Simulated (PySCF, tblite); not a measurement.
# CH2B2F4: bond homolysis, EPR parameters, part 2 of 3

tblite 0.8.0 and PySCF 2.14.0. Atoms count from 0. Earlier steps stand in the parts before.

## Step 10: Harmonic vibrations (CH2BF2 radical): PBE0-D3(BJ)/def2-SVP

The job: settings as JSON, then the geometry in Å.

```
{"job": {"xc": "PBE0", "basis": "def2-SVP", "d3": "d3bj", "grid": 2, "kind": "hessian"}, "charge": 0, "multiplicity": 2}
C      0.827114     0.096019     0.184094
B      0.392963     0.401142    -1.254914
F      0.007288     1.611230    -1.625305
F      0.383629    -0.535389    -2.189196
H      0.839857     0.864711     0.961269
H      1.144553    -0.903684     0.492256
```

Log:

```text
coarse grid: 5584 points
cycle   1  E = -263.3515877330  dE =  2.705e-01  |g| = 4.225e-01  |ddm| = 1.807e+00
cycle   2  E = -263.3021766592  dE =  4.941e-02  |g| = 5.922e-01  |ddm| = 6.810e-01
cycle   3  E = -263.4129972158  dE = -1.108e-01  |g| = 2.513e-02  |ddm| = 3.897e-01
cycle   4  E = -263.4132930805  dE = -2.959e-04  |g| = 1.339e-02  |ddm| = 3.438e-02
cycle   5  E = -263.4133967002  dE = -1.036e-04  |g| = 2.228e-03  |ddm| = 1.414e-02
cycle   6  E = -263.4134021395  dE = -5.439e-06  |g| = 9.062e-04  |ddm| = 3.891e-03
final grid: 56368 points
cycle   7  E = -263.4457369030  dE = -3.052e-05  |g| = 2.567e-03  |ddm| = 8.989e-03
cycle   8  E = -263.4457374389  dE = -5.360e-07  |g| = 2.446e-03  |ddm| = 4.571e-03
cycle   9  E = -263.4457405666  dE = -3.128e-06  |g| = 1.268e-04  |ddm| = 2.207e-03
cycle  10  E = -263.4457405798  dE = -1.323e-08  |g| = 1.128e-04  |ddm| = 2.261e-04
cycle  11  E = -263.4457405855  dE = -5.653e-09  |g| = 3.997e-05  |ddm| = 1.098e-04
cycle  12  E = -263.4457405865  dE = -1.009e-09  |g| = 1.238e-05  |ddm| = 5.721e-05
cycle  13  E = -263.4457405866  dE = -1.081e-10  |g| = 1.455e-06  |ddm| = 1.979e-05
cycle  14  E = -263.4457405866  dE = -9.095e-13  |g| = 7.751e-07  |ddm| = 1.685e-06
converged SCF energy = -263.4457405866

mode    cm-1
  1     269.2
  2     325.3
  3     489.0
  4     544.9
  5     738.2
  6     830.5
  7     835.8
  8    1328.7
  9    1433.3
 10    1454.4
 11    3179.1
 12    3289.4
ZPE 88.032  H(298)-E 101.976  G(298)-E 18.044 kJ/mol  S 281.51 J/(mol K)
```

Wall time 43 s (1 thread of Arm Neoverse V1, shared host); peak memory 1 GiB.

Zero-point energy 88.03 kJ/mol (xTB gave 83.82).

## Step 11: Single point (CH₂BF₂ radical): M06-2X/def2-TZVP

Geometry: PBE0-D3(BJ)/def2-SVP.

The job: settings as JSON, then the geometry in Å.

```
{"job": {"kind": "sp", "xc": "M06-2X", "basis": "def2-TZVP", "grid": 3}, "charge": 0, "multiplicity": 2}
C      0.827114     0.096019     0.184094
B      0.392963     0.401142    -1.254914
F      0.007288     1.611230    -1.625305
F      0.383629    -0.535389    -2.189196
H      0.839857     0.864711     0.961269
H      1.144553    -0.903684     0.492256
```

Log:

```text
coarse grid: 25904 points
cycle   1  E = -263.8824037530  dE =  3.426e-01  |g| = 3.949e-01  |ddm| = 1.306e+00
cycle   2  E = -263.8812152857  dE =  1.188e-03  |g| = 4.589e-01  |ddm| = 4.263e-01
cycle   3  E = -263.9380346063  dE = -5.682e-02  |g| = 1.958e-02  |ddm| = 1.856e-01
cycle   4  E = -263.9383045799  dE = -2.700e-04  |g| = 8.379e-03  |ddm| = 2.319e-02
cycle   5  E = -263.9383485256  dE = -4.395e-05  |g| = 2.941e-03  |ddm| = 8.534e-03
cycle   6  E = -263.9383566402  dE = -8.115e-06  |g| = 1.218e-03  |ddm| = 3.323e-03
final grid: 76304 points
cycle   7  E = -263.9386070852  dE = -1.002e-05  |g| = 2.247e-03  |ddm| = 6.271e-03
cycle   8  E = -263.9386073964  dE = -3.112e-07  |g| = 2.319e-03  |ddm| = 2.012e-03
cycle   9  E = -263.9386089951  dE = -1.599e-06  |g| = 2.298e-04  |ddm| = 1.009e-03
cycle  10  E = -263.9386090378  dE = -4.263e-08  |g| = 1.275e-04  |ddm| = 2.645e-04
cycle  11  E = -263.9386090492  dE = -1.140e-08  |g| = 2.767e-05  |ddm| = 1.193e-04
cycle  12  E = -263.9386090502  dE = -1.030e-09  |g| = 6.570e-06  |ddm| = 4.737e-05
converged SCF energy = -263.9386090502
```

Wall time 13 s (1 thread of Arm Neoverse V1, shared host); peak memory 0.6 GiB.

## Step 12: Optimising the geometry with GFN2-xTB

This step treats CHB2F4 radical, labelled `FB(F)[CH]B(F)F` (the label fixes atoms and charge, not where charge and spin sit).

The job: settings as JSON, then the geometry in Å.

```
{"job": {"kind": "relax", "xc": "GFN2-xTB", "basis": "xTB"}, "charge": 0, "multiplicity": 2}
F     -1.186400    -1.647200     0.947100
B     -0.787400    -0.384000     0.915600
F     -1.572100     0.505900     1.451700
C      0.589800     0.018500     0.282900
B      0.328200     0.387400    -1.173100
F      0.017300     1.623200    -1.548700
F      0.359700    -0.504900    -2.157700
H      1.291800    -0.843900     0.344900
```

Log:

```text
step      E/eV     max force
  0    -657.04422    2.433
  1    -657.14971    1.475
  2    -657.22315    0.801
  3    -657.26065    0.456
  4    -657.27503    0.418
  5    -657.28598    0.411
  6    -657.30155    0.373
  7    -657.31821    0.504
  8    -657.33998    0.555
  9    -657.36540    0.583
 10    -657.39339    0.640
 11    -657.41907    0.501
 12    -657.43986    0.336
 13    -657.45783    0.302
 14    -657.47104    0.305
 15    -657.48026    0.357
 16    -657.48721    0.323
 17    -657.49369    0.379
 18    -657.50179    0.285
 19    -657.52622    0.437
 20    -657.55089    0.618
 21    -657.59257    0.856
 22    -657.64334    0.663
 23    -657.67609    0.876
 24    -657.67187    1.121
 25    -657.70453    0.358
 26    -657.69798    0.712
 27    -657.70964    0.145
 28    -657.71173    0.156
 29    -657.71590    0.174
 30    -657.71899    0.154
 31    -657.72136    0.186
 32    -657.72292    0.168
 33    -657.72380    0.090
 34    -657.72403    0.038
 35    -657.72410    0.038
 36    -657.72418    0.026
 37    -657.72422    0.016
 38    -657.72424    0.009
```

Step by step: (not every step is listed)

```csv
step,energy from step 0 (eV),largest force (eV/Å)
0,0.0000,2.4333
1,-0.1055,1.4750
2,-0.1789,0.8011
3,-0.2164,0.4557
4,-0.2308,0.4182
5,-0.2418,0.4113
6,-0.2573,0.3727
7,-0.2740,0.5039
8,-0.2958,0.5553
10,-0.3492,0.6400
12,-0.3956,0.3356
14,-0.4268,0.3050
16,-0.4430,0.3226
18,-0.4576,0.2854
20,-0.5067,0.6178
22,-0.5991,0.6628
24,-0.6277,1.1212
26,-0.6538,0.7118
28,-0.6675,0.1562
30,-0.6748,0.1540
32,-0.6787,0.1676
33,-0.6796,0.0896
34,-0.6798,0.0380
35,-0.6799,0.0378
36,-0.6800,0.0259
37,-0.6800,0.0156
38,-0.6800,0.0093
```

Close pairs (by a distance rule), those that changed most:

```csv
bond,before (Å),after (Å),change (Å)
C3–H7,1.114,1.081,-0.032
B1–C3,1.568,1.539,-0.030
B1–F2,1.302,1.316,+0.014
C3–B4,1.525,1.538,+0.014
B4–F5,1.329,1.316,-0.012
B4–F6,1.329,1.321,-0.008
F0–B1,1.325,1.321,-0.004
```

The next job starts from the end point, and lists it.

## Step 13: Infrared spectrum with GFN2-xTB

The job: settings as JSON, then the geometry in Å.

```
{"job": {"kind": "ir", "xc": "GFN2-xTB", "basis": "xTB"}, "charge": 0, "multiplicity": 2}
F     -0.869231    -1.287404     2.023325
B     -0.811951    -0.408210     1.039495
F     -1.698455     0.561223     1.124639
C      0.212631    -0.531705    -0.101583
B      0.384814     0.439891    -1.281641
F     -0.312382     1.547454    -1.422391
F      1.261276     0.220207    -2.244832
H      0.874320    -1.386595    -0.074445
```

Log:

```text
mode    cm-1     km/mol
  1      33.5      0.00
  2      78.0      9.53
  3      95.7      1.82
  4     262.6      1.08
  5     307.7      8.45
  6     421.6     38.99
  7     445.8      0.28
  8     451.7     45.90
  9     514.3      1.60
 10     682.7    177.08
 11     747.7      0.82
 12     878.4     22.91
 13    1094.3     63.81
 14    1259.1     23.23
 15    1275.8      9.75
 16    1297.8    659.33
 17    1302.4    735.81
 18    3084.7      1.15
ZPE 85.137  H(298)-E 107.259  G(298)-E 0.448 kJ/mol  S 358.25 J/(mol K)
```

The strongest bands and the atoms that carry them (share of the mass-weighted mode):

```csv
cm⁻¹,km/mol,atoms
422,39.0,"H7 44 %, B4 25 %, B1 22 %"
452,45.9,"F6 19 %, F0 19 %, F5 17 %, F2 17 %"
683,177.1,"H7 38 %, C3 31 %, B4 14 %, B1 14 %"
878,22.9,"C3 31 %, H7 24 %, F5 13 %, F2 13 %"
1094,63.8,"H7 58 %, C3 11 %"
1259,23.2,"B1 38 %, B4 37 %, F0 11 %, F6 11 %"
1298,659.3,"B4 38 %, B1 36 %, F5 11 %, F2 10 %"
1302,735.8,"C3 31 %, B4 27 %, B1 26 %"
```

## Step 14: Relaxing the molecule at PBE0-D3(BJ)/def2-SVP

This step treats CHB₂F₄ radical, labelled `FB(F)[CH]B(F)F` (the label fixes atoms and charge, not where charge and spin sit).

Settings changed since step 13:

```diff
@@ -1,2 +1,2 @@
-{"job": {"kind": "ir", "xc": "GFN2-xTB", "basis": "xTB"}, "charge": 0, "multiplicity": 2}
+{"job": {"xc": "PBE0", "basis": "def2-SVP", "d3": "d3bj", "grid": 1, "kind": "geom"}, "charge": 0, "multiplicity": 2}
 F     -0.869231    -1.287404     2.023325
```

Log:

```text
step   0  E = -487.12966826  max force = 0.009857
step   1  E = -487.13059183  max force = 0.003834
step   2  E = -487.13069000  max force = 0.001148
step   3  E = -487.13065302  max force = 0.001987
step   4  E = -487.13071172  max force = 0.000176
step   5  E = -487.13071123  max force = 0.000145
optimisation converged
```

Run time: 35 s. Hardware: 1 thread of Arm Neoverse V1, shared host.

The steps of the relaxation: (the energy doesn't fall at every step)

```csv
step,energy from step 0 (eV),largest force component (eV/Å)
0,0.0000,0.5069
1,-0.0251,0.1972
2,-0.0278,0.0590
3,-0.0268,0.1022
4,-0.0284,0.0091
5,-0.0284,0.0075
```

Close pairs (by a distance rule), those that changed most:

```csv
bond,before (Å),after (Å),change (Å)
C3–H7,1.081,1.096,+0.015
C3–B4,1.538,1.551,+0.013
B1–C3,1.539,1.550,+0.012
B4–F5,1.316,1.318,+0.001
B4–F6,1.321,1.322,+0.001
B1–F2,1.316,1.317,+0.000
F0–B1,1.321,1.321,+0.000
```

The next job starts from the end point, and lists it.

```csv
at the end point,value
"rotational constants (GHz, main isotopes)","5.487, 1.380, 1.104"
dipole moment (D),1.35
⟨S²⟩,0.753
```

## Step 15: Harmonic vibrations (CHB₂F₄ radical): PBE0-D3(BJ)/def2-SVP

The job: settings as JSON, then the geometry in Å.

```
{"job": {"xc": "PBE0", "basis": "def2-SVP", "d3": "d3bj", "grid": 2, "kind": "hessian"}, "charge": 0, "multiplicity": 2}
F     -0.945273    -1.355787     1.955871
B     -0.884246    -0.451335     0.995401
F     -1.808093     0.486968     0.997653
C      0.230682    -0.511527    -0.080063
B      0.437805     0.485051    -1.250406
F     -0.297436     1.570189    -1.385043
F      1.371326     0.276114    -2.162159
H      0.936643    -1.346970    -0.008136
```

Log:

```text
coarse grid: 8224 points
cycle   1  E = -486.9502953876  dE =  7.527e-01  |g| = 5.952e-01  |ddm| = 2.282e+00
cycle   2  E = -486.8280571638  dE =  1.222e-01  |g| = 8.692e-01  |ddm| = 9.480e-01
cycle   3  E = -487.0706362817  dE = -2.426e-01  |g| = 3.576e-02  |ddm| = 5.582e-01
cycle   4  E = -487.0711994064  dE = -5.631e-04  |g| = 1.799e-02  |ddm| = 4.704e-02
cycle   5  E = -487.0713747594  dE = -1.754e-04  |g| = 2.189e-03  |ddm| = 1.828e-02
cycle   6  E = -487.0713787904  dE = -4.031e-06  |g| = 1.351e-03  |ddm| = 3.603e-03
final grid: 85416 points
cycle   7  E = -487.1305128379  dE = -5.762e-05  |g| = 3.002e-03  |ddm| = 1.166e-02
cycle   8  E = -487.1305120876  dE =  7.503e-07  |g| = 3.508e-03  |ddm| = 5.037e-03
cycle   9  E = -487.1305168709  dE = -4.783e-06  |g| = 5.136e-04  |ddm| = 2.620e-03
cycle  10  E = -487.1305169652  dE = -9.434e-08  |g| = 1.318e-04  |ddm| = 4.525e-04
cycle  11  E = -487.1305169764  dE = -1.111e-08  |g| = 3.162e-05  |ddm| = 1.567e-04
cycle  12  E = -487.1305169774  dE = -1.048e-09  |g| = 1.187e-05  |ddm| = 6.181e-05
cycle  13  E = -487.1305169775  dE = -1.297e-10  |g| = 4.713e-06  |ddm| = 2.376e-05
cycle  14  E = -487.1305169775  dE = -7.276e-12  |g| = 1.474e-06  |ddm| = 4.165e-06
converged SCF energy = -487.1305169775

mode    cm-1
  1      11.3
  2      57.6
  3     104.6
  4     287.7
  5     329.1
  6     466.6
  7     514.7
  8     569.4
  9     582.9
 10     756.0
 11     783.2
 12     894.8
 13    1124.9
 14    1359.5
 15    1396.7
 16    1454.2
 17    1461.7
 18    3202.1
ZPE 91.856  H(298)-E 113.261  G(298)-E 4.764 kJ/mol  S 363.90 J/(mol K)
```

Run time: 4.1 min. Hardware: 1 thread of Arm Neoverse V1, shared host; peak memory 1.7 GiB.

Zero-point energy 91.86 kJ/mol (xTB gave 85.14).

## Step 16: Single point (CHB2F4 radical): M06-2X/def2-TZVP

Geometry: PBE0-D3(BJ)/def2-SVP.

Settings changed since step 15:

```diff
@@ -1,2 +1,2 @@
-{"job": {"xc": "PBE0", "basis": "def2-SVP", "d3": "d3bj", "grid": 2, "kind": "hessian"}, "charge": 0, "multiplicity": 2}
+{"job": {"kind": "sp", "xc": "M06-2X", "basis": "def2-TZVP", "grid": 3}, "charge": 0, "multiplicity": 2}
 F     -0.945273    -1.355787     1.955871
```

Log:

```text
coarse grid: 39216 points
cycle   1  E = -487.9325021645  dE =  8.930e-01  |g| = 5.622e-01  |ddm| = 1.717e+00
cycle   2  E = -487.9185371132  dE =  1.397e-02  |g| = 6.734e-01  |ddm| = 6.317e-01
cycle   3  E = -488.0439649360  dE = -1.254e-01  |g| = 2.821e-02  |ddm| = 2.834e-01
cycle   4  E = -488.0443934908  dE = -4.286e-04  |g| = 1.190e-02  |ddm| = 3.151e-02
cycle   5  E = -488.0444667040  dE = -7.321e-05  |g| = 3.455e-03  |ddm| = 1.154e-02
cycle   6  E = -488.0444757183  dE = -9.014e-06  |g| = 1.326e-03  |ddm| = 3.479e-03
final grid: 109072 points
cycle   7  E = -488.0449780570  dE = -1.155e-05  |g| = 2.572e-03  |ddm| = 1.471e-02
cycle   8  E = -488.0449780578  dE = -8.190e-10  |g| = 2.792e-03  |ddm| = 2.522e-03
cycle   9  E = -488.0449803222  dE = -2.264e-06  |g| = 2.147e-04  |ddm| = 1.212e-03
cycle  10  E = -488.0449803616  dE = -3.943e-08  |g| = 1.142e-04  |ddm| = 2.952e-04
cycle  11  E = -488.0449803715  dE = -9.864e-09  |g| = 3.163e-05  |ddm| = 1.238e-04
converged SCF energy = -488.0449803715
```

It took 37 s on 1 thread of Arm Neoverse V1, shared host; peak memory 0.89 GiB.

## Step 17: Optimising the geometry with GFN2-xTB

This step treats CH₂B₂F₃ radical, labelled `F[B]CB(F)F` (the label fixes atoms and charge, not where charge and spin sit).

The job: settings as JSON, then the geometry in Å.

```
{"job": {"kind": "relax", "xc": "GFN2-xTB", "basis": "xTB"}, "charge": 0, "multiplicity": 2}
B     -0.760400    -0.398800     0.933300
F     -1.600300     0.522200     1.425400
C      0.609800    -0.003800     0.306700
B      0.328900     0.405900    -1.205100
F      0.025100     1.621000    -1.528600
F      0.348300    -0.512500    -2.155500
H      1.001200     0.879700     0.827200
H      1.291800    -0.843900     0.344900
```

Log:

```text
step      E/eV     max force
  0    -540.73544    1.376
  1    -540.78134    0.397
  2    -540.78851    0.280
  3    -540.80008    0.331
  4    -540.80438    0.259
  5    -540.80874    0.183
  6    -540.81060    0.143
  7    -540.81265    0.200
  8    -540.81467    0.188
  9    -540.81634    0.101
 10    -540.81737    0.091
 11    -540.81826    0.123
 12    -540.81922    0.155
 13    -540.82010    0.113
 14    -540.82070    0.075
 15    -540.82119    0.079
 16    -540.82185    0.115
 17    -540.82276    0.142
 18    -540.82378    0.114
 19    -540.82470    0.089
 20    -540.82546    0.089
 21    -540.82623    0.096
 22    -540.82724    0.099
 23    -540.82852    0.097
 24    -540.82899    0.294
 25    -540.83044    0.109
 26    -540.83093    0.063
 27    -540.83131    0.042
 28    -540.83144    0.049
 29    -540.83180    0.067
 30    -540.83205    0.055
 31    -540.83228    0.044
 32    -540.83245    0.039
 33    -540.83262    0.048
 34    -540.83277    0.044
 35    -540.83287    0.023
 36    -540.83291    0.014
 37    -540.83294    0.015
 38    -540.83296    0.015
 39    -540.83297    0.009
```

Step by step: (not every step is listed)

```csv
step,energy from step 0 (eV),largest force (eV/Å)
0,0.0000,1.3761
1,-0.0459,0.3974
2,-0.0531,0.2804
3,-0.0646,0.3308
4,-0.0689,0.2587
5,-0.0733,0.1827
6,-0.0752,0.1430
7,-0.0772,0.2000
8,-0.0792,0.1876
10,-0.0819,0.0910
12,-0.0838,0.1553
14,-0.0853,0.0748
16,-0.0864,0.1145
18,-0.0883,0.1143
20,-0.0900,0.0894
22,-0.0918,0.0993
24,-0.0935,0.2943
26,-0.0955,0.0630
28,-0.0960,0.0491
30,-0.0966,0.0546
32,-0.0970,0.0388
34,-0.0973,0.0435
35,-0.0974,0.0233
36,-0.0975,0.0145
37,-0.0975,0.0151
38,-0.0975,0.0146
39,-0.0975,0.0094
```

Close pairs (by a distance rule), those that changed most:

```csv
bond,before (Å),after (Å),change (Å)
B0–C2,1.558,1.592,+0.034
B0–F1,1.340,1.308,-0.032
B3–F4,1.294,1.319,+0.025
C2–B3,1.591,1.570,-0.021
C2–H6,1.098,1.092,-0.005
C2–H7,1.083,1.087,+0.004
B3–F5,1.322,1.321,-0.001
```

The final coordinates are the input of the step that follows.

(Part 2 of 3 ends here.)
